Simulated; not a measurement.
# B4Ru: one candidate of a structure search, part 3 of 4

Aim: relax a trial structure of B4Ru and see where it ends.

DFT PBE, scalar-relativistic, plane waves, PAW.

### Step 8. Coarse relaxation (after the kick)

Input file input.yaml:

```yaml
crystal:
  lattice:
    - [3.3717644951, 0.0, 0.0]
    - [1.4784305161, 3.424272506, 0.0]
    - [1.3049740271, 1.0658088017, 7.1993542634]
  atoms:
    - { symbol: B, position: [0.8899882675, 0.7900166457, 0.9087328095] }
    - { symbol: B, position: [0.1462277329, 0.7506326062, 0.6022502861] }
    - { symbol: B, position: [0.3654449535, 0.7914715683, 0.9653940486] }
    - { symbol: B, position: [0.6532557906, 0.808271698, 0.4917599529] }
    - { symbol: B, position: [0.4513190507, 0.1404909091, 0.05214089] }
    - { symbol: B, position: [0.6925418899, 0.2777543061, 0.46397796] }
    - { symbol: B, position: [0.9325331115, 0.1707705547, 0.055920568] }
    - { symbol: B, position: [0.191432142, 0.2495836181, 0.4825100377] }
    - { symbol: Ru, position: [0.7414411151, 0.4187823317, 0.7610586015] }
    - { symbol: Ru, position: [0.9358159463, 0.6022257623, 0.2162548457] }
basis:
  ecutwfc: 420
kpoints:
  mp_grid: { grid: [6, 6, 4] }
hamiltonian:
  xc: pbe
scf:
  occupations: { method: gaussian, width: 0.1 }
  lower_state_search: "off"
output:
  forces: true
  stress: true
  eigenvalues: true
relax:
  adjacent_minimum: "off"
  f_tol: 0.04
  max_steps: 70
  cell: { stress_tol: 0.4 }
```

Launch:

```console
> dft run input.yaml --threads 1 --pin off --max-ram 2560MiB --backend cpu --events-out ev --progress --plain --runs-dir out
```

Standard output:

```text
Warning: RAYON_NUM_THREADS=1 ignored (pool sized by the plan → 1); use --threads N
Engine: dft, x86_64-unknown-linux-gnu
Pseudopotentials: kind: paw
Pseudopotential: B, paw, valence charge 3, recommended cutoff 420 eV (normal), B.paw
Pseudopotential: Ru, paw, valence charge 16, recommended cutoff 420 eV (normal), Ru.paw
Functional definition: PBE
  parameter kappa = 0.804
  parameter beta = 0.06672455060314922
  exchange = pbe_x(kappa = kappa, mu = beta*pi^2/3)
  correlation = pbe_c(beta = beta)
Crystal: 10 atoms, lattice volume = 83.123 Å³
Basis set: ecut = 420 eV, 1643 PW (Γ), exchange–correlation on 48×50×100 points (8 copies of the dense FFT grid, shifted against one another)
Bands: 38, of which v1, the nominal top of the filled ones, is band 28 counted from 1 (27 counted from 0)
Symmetry: 1 space group operations
Space group: P1 (ITA 1), of the structure as read, at distance tolerance 4.4e-5 Å
k-points: 76 of 144 (time reversal used)
Non-local potential: B, projectors of the file, l = 0: 2, l = 1: 2, l = 2: 1
Non-local potential: Ru, projectors of the file, l = 0: 3, l = 1: 2, l = 2: 2, l = 3: 1
PAW form: soft (Blöchl's): semilocal exchange-correlation on the pseudo side does not see the compensation charge
PAW one-centre angular grid: B, 110 points (default); XC on 64 Gauss nodes
PAW one-centre angular grid: Ru, 590 points (default); XC on 64 Gauss nodes
Initial density: superposition of atomic densities (neutral atoms: chi_scale 0, normalization atom), corrected by the library's trained network
Initial wavefunctions: pseudopotential atomic-orbital guess
Functional: x = pbe(κ = 0.804, μ = 0.2195149727645171), c = pbe(β = 0.06672455060314922)
SCF iter   1: F=—  HF=-13000.835929 eV  |F-HF|=—  |Δ(HF+E_count)|=         —  Δρ=1.61e-2  dr2=2.29e-1  ethr=1.77e-3  ⟨swp⟩=6.0  Hψ=11864  notcnv=0  defer=32
preconditioner: auto → Kerker (q_TF=auto, 2.554 Å⁻¹)  [metal: Δε(μ)=0.003 eV  Ē_g=9.287 eV  σ=0.100 eV  W_gap=0.02  n_scr=28 (ndim 8)  ℏωp=25.8 eV  f_vac=0.000  D(μ)=3.17/eV (n_scr^D=30)]
SCF iter   2: F=—  HF=-13000.813432 eV  |F-HF|=—  |Δ(HF+E_count)|=   2.25e-2  Δρ=8.18e-3  dr2=6.82e-2  ethr=4.08e-4  ⟨swp⟩=1.0  Hψ=3496  notcnv=0  defer=80
SCF iter   3: F=—  HF=-13000.804395 eV  |F-HF|=—  |Δ(HF+E_count)|=   9.04e-3  Δρ=1.16e-3  dr2=1.67e-3  ethr=1.22e-4  ⟨swp⟩=2.2  Hψ=4048  notcnv=0  defer=80
SCF iter   4: F=—  HF=-13000.804188 eV  |F-HF|=—  |Δ(HF+E_count)|=   2.07e-4  Δρ=3.34e-4  dr2=2.66e-4  ethr=2.98e-6  ⟨swp⟩=2.9  Hψ=4617  notcnv=0  defer=80
SCF iter   5: F=—  HF=-13000.804169 eV  |F-HF|=—  |Δ(HF+E_count)|=   1.82e-5  Δρ=1.07e-4  dr2=1.11e-5  ethr=4.76e-7  ⟨swp⟩=1.0  Hψ=2642  notcnv=0  defer=80
SCF iter   6: F=—  HF=-13000.804192 eV  |F-HF|=—  |Δ(HF+E_count)|=   2.29e-5  Δρ=2.08e-5  dr2=6.91e-7  ethr=1.98e-8  ⟨swp⟩=2.7  Hψ=4437  notcnv=0  defer=82
SCF iter   7: F=-13000.804192 eV  HF=-13000.804192 eV  |F-HF|=1.12e-8  |Δ(HF+E_count)|=   3.25e-8  Δρ=6.26e-6  dr2=4.25e-8  ethr=1.79e-10  ⟨swp⟩=10.3  Hψ=12705  notcnv=0
SCF 1 converged in 7 iterations: F = -13000.804192 eV  dr2 = 4.25e-8
relax step   1: F+E_penalty+E_count = -13000.80419229 eV  Δ(F+E_penalty+E_count) = +0.000e0 eV  max|allowed force component| = 8.283e-1 eV/Å  Δτ_max = 0.0000 Å  P = +3.304 GPa  Ω = 83.123 Å³  (7 SCF iters, dr2 threshold 1.00e-7 eV, accepted)
Crystal: 10 atoms, lattice volume = 83.819 Å³
Basis set: ecut = 420 eV, 1645 PW (Γ), exchange–correlation on 48×50×100 points (8 copies of the dense FFT grid, shifted against one another)
Initial density: handed on by an earlier stage of this run
Initial wavefunctions: those handed on with the density
iter 1 solved again at ethr=1.00e-4 eV; its pass at ethr=3.10e-3 eV (dr2=5.62e-2 eV) is discarded
SCF iter   1: F=—  HF=-13001.103937 eV  |F-HF|=—  |Δ(HF+E_count)|=         —  Δρ=7.56e-3  dr2=5.60e-2  ethr=1.00e-4  ⟨swp⟩=1.9  Hψ=15592  notcnv=0
preconditioner: auto → Kerker (q_TF=auto, 2.551 Å⁻¹)  [metal: Δε(μ)=0.008 eV  Ē_g=9.208 eV  σ=0.100 eV  W_gap=0.05  n_scr=28 (ndim 8)  ℏωp=25.7 eV  f_vac=0.000  D(μ)=3.99/eV (n_scr^D=34)]
SCF iter   2: F=—  HF=-13001.097598 eV  |F-HF|=—  |Δ(HF+E_count)|=   6.34e-3  Δρ=4.14e-3  dr2=1.82e-2  ethr=1.00e-4  ⟨swp⟩=1.0  Hψ=2888  notcnv=0
SCF iter   3: F=—  HF=-13001.094267 eV  |F-HF|=—  |Δ(HF+E_count)|=   3.33e-3  Δρ=5.15e-4  dr2=4.37e-4  ethr=3.25e-5  ⟨swp⟩=2.1  Hψ=4271  notcnv=0
SCF iter   4: F=—  HF=-13001.094238 eV  |F-HF|=—  |Δ(HF+E_count)|=   2.93e-5  Δρ=1.38e-4  dr2=2.85e-5  ethr=7.81e-7  ⟨swp⟩=2.0  Hψ=4711  notcnv=0
SCF iter   5: F=—  HF=-13001.094237 eV  |F-HF|=—  |Δ(HF+E_count)|=   9.40e-7  Δρ=3.68e-5  dr2=2.81e-6  ethr=5.09e-8  ⟨swp⟩=1.0  Hψ=2916  notcnv=0
SCF iter   6: F=-13001.094237 eV  HF=-13001.094237 eV  |F-HF|=5.88e-8  |Δ(HF+E_count)|=   1.87e-7  Δρ=1.10e-5  dr2=1.13e-7  ethr=1.79e-9  ⟨swp⟩=6.1  Hψ=12699  notcnv=0
SCF 2 converged in 6 iterations: F = -13001.094237 eV  dr2 = 1.13e-7
relax step   2: F+E_penalty+E_count = -13001.09423690 eV  Δ(F+E_penalty+E_count) = -2.900e-1 eV  max|allowed force component| = 9.825e-1 eV/Å  Δτ_max = 0.0542 Å  P = +1.453 GPa  Ω = 83.819 Å³  energy of the carried Pulay correction = -1.182e-3 eV  (6 SCF iters, dr2 threshold 1.00e-6 eV, accepted)
Crystal: 10 atoms, lattice volume = 83.739 Å³
Basis set: ecut = 420 eV, 1649 PW (Γ), exchange–correlation on 48×50×100 points (8 copies of the dense FFT grid, shifted against one another)
iter 1 solved again at ethr=1.67e-3 eV; its pass at ethr=3.10e-3 eV (dr2=9.33e-1 eV) is discarded
SCF iter   1: F=—  HF=-13001.790761 eV  |F-HF|=—  |Δ(HF+E_count)|=         —  Δρ=2.48e-2  dr2=9.30e-1  ethr=1.67e-3  ⟨swp⟩=1.3  Hψ=16712  notcnv=0
preconditioner: auto → Kerker (q_TF=auto, 2.551 Å⁻¹)  [metal: Δε(μ)=0.027 eV  Ē_g=9.196 eV  σ=0.100 eV  W_gap=0.15  n_scr=24 (ndim 8)  ℏωp=25.7 eV  f_vac=0.000  D(μ)=2.77/eV (n_scr^D=22)]
SCF iter   2: F=—  HF=-13001.687828 eV  |F-HF|=—  |Δ(HF+E_count)|=   1.03e-1  Δρ=1.33e-2  dr2=3.14e-1  ethr=1.66e-3  ⟨swp⟩=1.0  Hψ=2890  notcnv=0
SCF iter   3: F=—  HF=-13001.628484 eV  |F-HF|=—  |Δ(HF+E_count)|=   5.93e-2  Δρ=2.44e-3  dr2=8.34e-3  ethr=5.60e-4  ⟨swp⟩=3.1  Hψ=4957  notcnv=0
SCF iter   4: F=—  HF=-13001.626947 eV  |F-HF|=—  |Δ(HF+E_count)|=   1.54e-3  Δρ=8.44e-4  dr2=8.17e-4  ethr=1.49e-5  ⟨swp⟩=2.2  Hψ=4905  notcnv=0
SCF iter   5: F=—  HF=-13001.626862 eV  |F-HF|=—  |Δ(HF+E_count)|=   8.46e-5  Δρ=2.40e-4  dr2=1.07e-4  ethr=1.46e-6  ⟨swp⟩=1.0  Hψ=2786  notcnv=0
SCF iter   6: F=—  HF=-13001.626853 eV  |F-HF|=—  |Δ(HF+E_count)|=   8.80e-6  Δρ=6.66e-5  dr2=8.23e-6  ethr=1.91e-7  ⟨swp⟩=1.0  Hψ=2784  notcnv=0
SCF iter   7: F=-13001.626853 eV  HF=-13001.626853 eV  |F-HF|=1.02e-7  |Δ(HF+E_count)|=   6.35e-7  Δρ=1.19e-5  dr2=1.82e-7  ethr=1.79e-9  ⟨swp⟩=7.9  Hψ=13203  notcnv=0
SCF 3 converged in 7 iterations: F = -13001.626853 eV  dr2 = 1.82e-7
relax step   3: F+E_penalty+E_count = -13001.62685254 eV  Δ(F+E_penalty+E_count) = -5.326e-1 eV  max|allowed force component| = 1.114e0 eV/Å  Δτ_max = 0.1483 Å  P = +2.942 GPa  Ω = 83.739 Å³  energy of the carried Pulay correction = -1.046e-3 eV  (7 SCF iters, dr2 threshold 1.00e-6 eV, accepted)
[... from here on, the SCF cycles and remarks between the steps are left out ...]
relax step   4: F+E_penalty+E_count = -13001.93353062 eV  Δ(F+E_penalty+E_count) = -3.067e-1 eV  max|allowed force component| = 7.138e-1 eV/Å  Δτ_max = 0.1998 Å  P = -1.264 GPa  Ω = 85.398 Å³  energy of the carried Pulay correction = -3.827e-3 eV  (6 SCF iters, dr2 threshold 1.00e-6 eV, accepted)
relax step   5: F+E_penalty+E_count = -13002.10681013 eV  Δ(F+E_penalty+E_count) = -1.733e-1 eV  max|allowed force component| = 6.123e-1 eV/Å  Δτ_max = 0.2000 Å  P = +0.701 GPa  Ω = 84.942 Å³  energy of the carried Pulay correction = -3.069e-3 eV  (7 SCF iters, dr2 threshold 1.00e-6 eV, accepted)
relax step   6: F+E_penalty+E_count = -13002.19636083 eV  Δ(F+E_penalty+E_count) = -8.955e-2 eV  max|allowed force component| = 2.989e-1 eV/Å  Δτ_max = 0.0593 Å  P = -0.773 GPa  Ω = 85.287 Å³  energy of the carried Pulay correction = -3.642e-3 eV  (6 SCF iters, dr2 threshold 1.00e-6 eV, accepted)
relax step   7: F+E_penalty+E_count = -13002.26381107 eV  Δ(F+E_penalty+E_count) = -6.745e-2 eV  max|allowed force component| = 3.904e-1 eV/Å  Δτ_max = 0.2000 Å  P = -0.597 GPa  Ω = 84.546 Å³  energy of the carried Pulay correction = -2.405e-3 eV  (6 SCF iters, dr2 threshold 1.00e-6 eV, accepted)
relax step   8: F+E_penalty+E_count = -13002.29048964 eV  Δ(F+E_penalty+E_count) = -2.668e-2 eV  max|allowed force component| = 2.554e-1 eV/Å  Δτ_max = 0.0352 Å  P = +1.236 GPa  Ω = 84.091 Å³  energy of the carried Pulay correction = -1.642e-3 eV  (6 SCF iters, dr2 threshold 1.00e-6 eV, accepted)
relax step   9: F+E_penalty+E_count = -13002.24739402 eV  Δ(F+E_penalty+E_count) = +4.310e-2 eV  max|allowed force component| = 5.048e-1 eV/Å  Δτ_max = 0.1963 Å  P = -1.091 GPa  Ω = 84.856 Å³  energy of the carried Pulay correction = -2.924e-3 eV  (7 SCF iters, dr2 threshold 1.00e-6 eV, rejected (line search))
relax step  10: F+E_penalty+E_count = -13002.30603327 eV  Δ(F+E_penalty+E_count) = -1.554e-2 eV  max|allowed force component| = 1.639e-1 eV/Å  Δτ_max = 0.0731 Å  P = -0.525 GPa  Ω = 84.702 Å³  energy of the carried Pulay correction = -2.667e-3 eV  (8 SCF iters, accepted)
relax step  11: F+E_penalty+E_count = -13002.31045800 eV  Δ(F+E_penalty+E_count) = -4.425e-3 eV  max|allowed force component| = 5.809e-2 eV/Å  Δτ_max = 0.0154 Å  P = +0.133 GPa  Ω = 84.456 Å³  energy of the carried Pulay correction = -2.256e-3 eV  (6 SCF iters, dr2 threshold 1.00e-6 eV, accepted)
relax step  12: F+E_penalty+E_count = -13002.31735138 eV  Δ(F+E_penalty+E_count) = -6.893e-3 eV  max|allowed force component| = 1.211e-1 eV/Å  Δτ_max = 0.0971 Å  P = -0.138 GPa  Ω = 84.399 Å³  energy of the carried Pulay correction = -2.159e-3 eV  (6 SCF iters, dr2 threshold 2.11e-7 eV, accepted)
relax step  13: F+E_penalty+E_count = -13002.33898675 eV  Δ(F+E_penalty+E_count) = -2.164e-2 eV  max|allowed force component| = 2.512e-1 eV/Å  Δτ_max = 0.1303 Å  P = +0.243 GPa  Ω = 83.967 Å³  energy of the carried Pulay correction = -1.432e-3 eV  (6 SCF iters, dr2 threshold 9.17e-7 eV, accepted)
relax step  14: F+E_penalty+E_count = -13002.41207313 eV  Δ(F+E_penalty+E_count) = -7.309e-2 eV  max|allowed force component| = 6.158e-1 eV/Å  Δτ_max = 0.1980 Å  P = +0.286 GPa  Ω = 83.471 Å³  energy of the carried Pulay correction = -5.919e-4 eV  (6 SCF iters, dr2 threshold 1.00e-6 eV, accepted)
relax step  15: F+E_penalty+E_count = -13002.45691953 eV  Δ(F+E_penalty+E_count) = -4.485e-2 eV  max|allowed force component| = 1.430e0 eV/Å  Δτ_max = 0.1949 Å  P = +1.659 GPa  Ω = 83.094 Å³  energy of the carried Pulay correction = +4.896e-5 eV  (6 SCF iters, dr2 threshold 1.00e-6 eV, accepted)
relax step  16: F+E_penalty+E_count = -13002.97049004 eV  Δ(F+E_penalty+E_count) = -5.136e-1 eV  max|allowed force component| = 7.395e-1 eV/Å  Δτ_max = 0.2000 Å  P = +1.620 GPa  Ω = 82.998 Å³  energy of the carried Pulay correction = +2.127e-4 eV  (7 SCF iters, dr2 threshold 1.00e-6 eV, accepted)
relax step  17: F+E_penalty+E_count = -13003.15408581 eV  Δ(F+E_penalty+E_count) = -1.836e-1 eV  max|allowed force component| = 9.938e-1 eV/Å  Δτ_max = 0.1946 Å  P = +1.081 GPa  Ω = 83.227 Å³  energy of the carried Pulay correction = -1.773e-4 eV  (6 SCF iters, dr2 threshold 1.00e-6 eV, accepted)
relax step  18: F+E_penalty+E_count = -13002.95754645 eV  Δ(F+E_penalty+E_count) = +1.965e-1 eV  max|allowed force component| = 1.277e0 eV/Å  Δτ_max = 0.1942 Å  P = -4.424 GPa  Ω = 84.252 Å³  energy of the carried Pulay correction = -1.912e-3 eV  (7 SCF iters, dr2 threshold 1.00e-6 eV, rejected (line search))
relax step  19: F+E_penalty+E_count = -13003.34478835 eV  Δ(F+E_penalty+E_count) = -1.907e-1 eV  max|allowed force component| = 3.339e-1 eV/Å  Δτ_max = 0.0844 Å  P = +0.599 GPa  Ω = 82.957 Å³  energy of the carried Pulay correction = +2.827e-4 eV  (9 SCF iters, accepted)
Crystal: 10 atoms, lattice volume = 83.533 Å³
iter 1 solved again at ethr=1.25e-4 eV; its pass at ethr=3.10e-3 eV (dr2=7.01e-2 eV) is discarded
SCF iter   1: F=—  HF=-13003.388108 eV  |F-HF|=—  |Δ(HF+E_count)|=         —  Δρ=1.01e-2  dr2=6.85e-2  ethr=1.25e-4  ⟨swp⟩=1.3  Hψ=13973  notcnv=0
preconditioner: auto → Kerker (q_TF=auto, 2.552 Å⁻¹)  [metal: Δε(μ)=0.017 eV  Ē_g=9.233 eV  σ=0.100 eV  W_gap=0.10  n_scr=26 (ndim 8)  ℏωp=25.7 eV  f_vac=0.000  D(μ)=2.53/eV (n_scr^D=14)]
SCF iter   2: F=—  HF=-13003.375151 eV  |F-HF|=—  |Δ(HF+E_count)|=   1.30e-2  Δρ=5.69e-3  dr2=2.42e-2  ethr=1.22e-4  ⟨swp⟩=1.0  Hψ=2888  notcnv=0
SCF iter   3: F=—  HF=-13003.367722 eV  |F-HF|=—  |Δ(HF+E_count)|=   7.43e-3  Δρ=6.06e-4  dr2=3.44e-4  ethr=4.32e-5  ⟨swp⟩=2.1  Hψ=4145  notcnv=0
SCF iter   4: F=—  HF=-13003.367626 eV  |F-HF|=—  |Δ(HF+E_count)|=   9.56e-5  Δρ=1.62e-4  dr2=2.90e-5  ethr=6.14e-7  ⟨swp⟩=2.2  Hψ=4959  notcnv=0
SCF iter   5: F=—  HF=-13003.367627 eV  |F-HF|=—  |Δ(HF+E_count)|=   5.33e-7  Δρ=4.47e-5  dr2=3.27e-6  ethr=5.18e-8  ⟨swp⟩=1.1  Hψ=2897  notcnv=0
SCF iter   6: F=-13003.367626 eV  HF=-13003.367627 eV  |F-HF|=2.10e-7  |Δ(HF+E_count)|=   1.03e-7  Δρ=1.35e-5  dr2=3.16e-7  ethr=1.79e-9  ⟨swp⟩=6.1  Hψ=12849  notcnv=0
SCF 20 converged in 6 iterations: F = -13003.367626 eV  dr2 = 3.16e-7
relax step  20: F+E_penalty+E_count = -13003.36762643 eV  Δ(F+E_penalty+E_count) = -2.284e-2 eV  max|allowed force component| = 2.437e-1 eV/Å  Δτ_max = 0.0882 Å  P = -1.051 GPa  Ω = 83.533 Å³  energy of the carried Pulay correction = -6.978e-4 eV  (6 SCF iters, dr2 threshold 1.00e-6 eV, accepted)
Step cancelled. What follows is not a result of the run: it is the report of the last solve that finished, which converged after 6 SCF iterations.
Free energy (F): -13003.367626 eV
Harris-Foulkes:  -13003.367627 eV  (|F-HF|=2.10e-7)
Internal energy: -13003.355022 eV  (E = F + TS)
E sigma→0 (E₀):  -13003.361324 eV
Entropy (-TS):   -0.012605 eV (-1.260 meV/atom)
Fermi energy:    14.545879 eV
--- Per-component energies (eV) ---
  E_band       = -218.024775
  E_kinetic    = 1423.427832
  E_local      = -3870.244381  (includes V_loc(G=0)·N_el)
  E_nonlocal   = 778.513011
  E_hartree    = 1350.537250
  E_xc         = -639.464956
  E_vxc        = -785.466059  (∫ρ·V_xc dr)
  E_paw        = -7550.792878  (= ΣΔE_a)
  E_vpaw       = -465.330334  (= ΣTr[D̂ρ^β])
  E_aug_tail   = -0.000246  (compensation charges beyond the density's cutoff)
  E_ewald      = -4495.330653
  E_smearing   = -0.012605  (= −TS)
  E_closure    = -0.000000  (closes the sum)
  Σ components = -13003.367626   (vs F -13003.367626, Δ=0.00e0)
--- Forces (eV/Å), atoms counted from 1 ---
  atom   1  B      0.07431357    -0.05088646    -0.05379475
  atom   2  B      0.00230791    -0.08028163     0.21987348
  atom   3  B     -0.07901754     0.04599238    -0.16689359
  atom   4  B      0.02538927     0.04198928    -0.02555182
  atom   5  B     -0.04487983     0.10439016     0.09014036
  atom   6  B     -0.18536032    -0.03324422     0.13995035
  atom   7  B      0.12198877    -0.01956732     0.10821229
  atom   8  B      0.24371537     0.10509141    -0.07514106
  atom   9  Ru     0.07268643    -0.00703064    -0.12658008
  atom  10  Ru    -0.23123004    -0.10641694    -0.11012629
  max |Σ_I F_I| component: 8.89e-5 eV/Å
--- Stress (GPa, compression-positive) ---
       -0.878445      -0.366123       0.464370
       -0.366116      -1.024651       0.554877
        0.464369       0.554880      -2.066470
  P = ⅓ Tr σ = -1.3232 GPa (-13.232 kbar)
--- Band table (eV; the first three rows and the last of 76) ---
  k-point 0: bands = ["-58.7317", "-58.3244", "-28.9386", "-28.7988", "-28.5650", "-28.4798", "-28.4348", "-28.1099", "-0.3380", "1.1244", "3.2988", "6.9191", "7.6145", "8.1473", "8.3824", "8.6813", "9.1072", "10.0371", "10.1582", "10.5419", "10.8215", "11.0927", "11.3885", "12.1676", "12.4500", "12.5357", "13.5191", "13.9015", "14.9674", "15.9256", "16.5462", "16.8617", "17.1434", "18.4900", "19.1903", "19.9740", "20.7042", "21.1703"]
  k-point 1: bands = ["-58.7317", "-58.3244", "-28.9386", "-28.7988", "-28.5650", "-28.4799", "-28.4349", "-28.1099", "-0.2249", "0.8204", "3.8066", "6.1658", "7.7207", "8.1838", "8.5175", "8.7967", "9.3154", "9.8675", "10.1246", "10.4453", "10.8083", "10.9108", "11.6270", "12.1519", "12.5683", "12.7685", "13.5217", "13.7759", "14.9359", "15.9809", "16.3207", "16.8793", "17.3822", "18.5174", "18.9968", "19.9949", "20.7872", "21.1378"]
  k-point 2: bands = ["-58.7317", "-58.3244", "-28.9385", "-28.7987", "-28.5649", "-28.4800", "-28.4349", "-28.1099", "-0.0364", "0.4836", "4.6565", "5.1911", "7.8237", "8.0996", "8.5983", "9.0386", "9.3891", "9.6814", "10.1075", "10.3769", "10.6174", "11.0044", "11.9778", "12.1111", "12.5757", "12.9659", "13.2892", "13.7651", "15.2520", "15.5894", "16.3717", "16.8595", "17.5227", "18.6004", "18.9015", "19.9586", "20.5405", "21.2307"]
  k-point 75: bands = ["-58.7229", "-58.3160", "-28.9454", "-28.8143", "-28.6572", "-28.4743", "-28.4355", "-28.2254", "2.9752", "3.0103", "3.6247", "4.6896", "6.2256", "6.6653", "7.3532", "7.5290", "7.9946", "8.4399", "8.9254", "9.9515", "10.3227", "11.5719", "12.1608", "12.3662", "12.6666", "13.2687", "13.7161", "14.5921", "14.9561", "15.5472", "16.0207", "16.4358", "17.8058", "17.9855", "19.5526", "20.3597", "21.0337", "21.7248"]
End of that report.
Error: SIGTERM received: cancelled by the caller after 20 completed ionic steps
```

Wall time 16 min (1 thread of Intel Xeon at 2.50GHz (Skylake/Cascade Lake), shared host).

The run hit its time limit, so its numbers aren't used.

### Step 9. Another rough relaxation (after the kick)

The last step of the unfinished run is taken as the new start.

Input file input.yaml:

```yaml
crystal:
  lattice:
    - [3.1256189939, -0.2122289263, 0.02844813]
    - [1.1549682164, 3.565306885, -0.1935522081]
    - [1.2033652764, 0.6233721522, 7.3060498257]
  atoms:
    - { symbol: B, position: [0.0752971568, 0.8679341971, 0.8309620898] }
    - { symbol: B, position: [0.0556322801, 0.9273385926, 0.59851252] }
    - { symbol: B, position: [0.3409221066, 0.7395781965, 0.0214887324] }
    - { symbol: B, position: [0.6331323384, 0.7830953981, 0.5127115498] }
    - { symbol: B, position: [0.3786720001, 0.1317656658, 0.1451095139] }
    - { symbol: B, position: [0.7579111186, 0.2667897771, 0.4803388604] }
    - { symbol: B, position: [0.9275754678, 0.1277133146, 0.0267761847] }
    - { symbol: B, position: [0.3355340709, 0.1185001092, 0.3898547907] }
    - { symbol: Ru, position: [0.7305380249, 0.4559668699, 0.7715742594] }
    - { symbol: Ru, position: [0.7647854357, 0.5813178794, 0.2226714988] }
basis:
  ecutwfc: 420
kpoints:
  mp_grid: { grid: [6, 6, 4] }
hamiltonian:
  xc: pbe
scf:
  occupations: { method: gaussian, width: 0.1 }
  lower_state_search: "off"
output:
  forces: true
  stress: true
  eigenvalues: true
relax:
  adjacent_minimum: "off"
  f_tol: 0.04
  max_steps: 70
  cell: { stress_tol: 0.4 }
```

Launch:

```console
> dft run input.yaml --threads 1 --pin off --max-ram 2560MiB --backend cpu --events-out ev --progress --plain --runs-dir out
```

Standard output, cut to the lines that bear on the results:

```text
[...]
relax step   7: F+E_penalty+E_count = -13003.43322938 eV  Δ(F+E_penalty+E_count) = -5.677e-4 eV  max|allowed force component| = 2.621e-2 eV/Å  Δτ_max = 0.0000 Å  P = -0.041 GPa  Ω = 83.273 Å³  stress off target by 1.71e-1 GPa  SCF on the basis re-selected at this cell (its energy is not [...]
SCF converged after 7 iterations
Free energy (F): -13003.433229 eV
[...]
E sigma→0 (E₀):  -13003.427296 eV
[...]
    - { symbol: B, position: [0.7588522116550169, 0.26757220453339847, 0.4817250723623654] }
    - { symbol: B, position: [0.934009033450715, 0.12146252775691117, 0.02824855855654223] }
    - { symbol: B, position: [0.34218282073893425, 0.11531203428403061, 0.3908820779427357] }
    - { symbol: Ru, position: [0.7452560601023406, 0.45469382536958947, 0.772186293607386] }
    - { symbol: Ru, position: [0.7479545876239717, 0.5824796934397083, 0.2184183390507778] }
```

It took 5.4 min on 1 thread of Intel Xeon at 2.50GHz (Skylake/Cascade Lake), shared host; peak memory 0.48 GiB.

(Continued in part 4 of 4.)
